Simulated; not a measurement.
What does this script print? It uses an electronic-structure code through its Python package.

The script, `bde_c2h7bn2.py`:
```python
# -*- coding: utf-8 -*-
import dft as az

BASIS_SET = "def2-SVPD"
XC = "PBE0"


def single_point(molecule, charge=0, unpaired=0):
    calc = (
        molecule.calculation()
        .basis(gaussian=BASIS_SET)
        .functional(XC)
    )
    if charge:
        calc = calc.charge(charge)
    if unpaired:
        calc = calc.spin("collinear", total=unpaired)
    return calc.run(threads=1).report["free_energy_ev"]

GEOMETRY = """
C     2.42760    0.34570    0.18400
C     1.00250    0.02110    0.24280
N    -0.12490   -0.23560    0.28910
B    -1.57490   -0.56530    0.34830
N    -2.31960    0.12640   -0.80200
H     2.57570    1.24670   -0.44610
H     2.80410    0.54480    1.20840
H     2.98350   -0.50810   -0.25500
H    -1.71590   -1.74560    0.26140
H    -2.02190   -0.19790    1.39020
H    -1.88550   -0.18690   -1.69980
H    -2.15060    1.15480   -0.72130
"""

def without(molecule, index):
    rest = az.Crystal.molecule()
    for i, site in enumerate(molecule.cartesian_sites):
        if i != index:
            rest = rest.atom(site.symbol, site.position_ang)
    return rest

molecule = az.Crystal.molecule()
for line in GEOMETRY.strip().splitlines():
    symbol, *xyz = line.split()
    molecule = molecule.atom(symbol, [float(v) for v in xyz])

whole = single_point(molecule, 0)
hydrogen = single_point(az.Crystal.molecule().atom("H", (0, 0, 0)), 0, 1)
print(f"E(molecule) = {whole:.5f} eV, E(H) = {hydrogen:.5f} eV")
for index in [7, 9, 11]:
    radical = single_point(without(molecule, index), 0, 1)
    print(f"H{index}: homolysis {23.060548 * (radical + hydrogen - whole):.1f} kcal/mol")
    anion = single_point(without(molecule, index), -1)
    print(f"H{index}: loss of a proton {23.060548 * (anion - whole):.1f} kcal/mol")
```

```console
$ python bde_c2h7bn2.py
E(molecule) = -5832.97181 eV, E(H) = -13.61361 eV
H7: homolysis 108.8 kcal/mol
H7: loss of a proton 356.8 kcal/mol
H9: homolysis 90.7 kcal/mol
H9: loss of a proton 416.0 kcal/mol
H11: homolysis 107.3 kcal/mol
H11: loss of a proton 427.2 kcal/mol
```

Total energies depend on the basis set; only differences at equal settings carry meaning. The geometry is a force-field or estimated start, not a minimum of this method, and the basis set is short of its limit. All parts are taken at fixed geometry, without zero-point energy. The whole script took 49 s on 1 thread of Arm Neoverse V2 (shared host), peak memory 0.43 GiB.
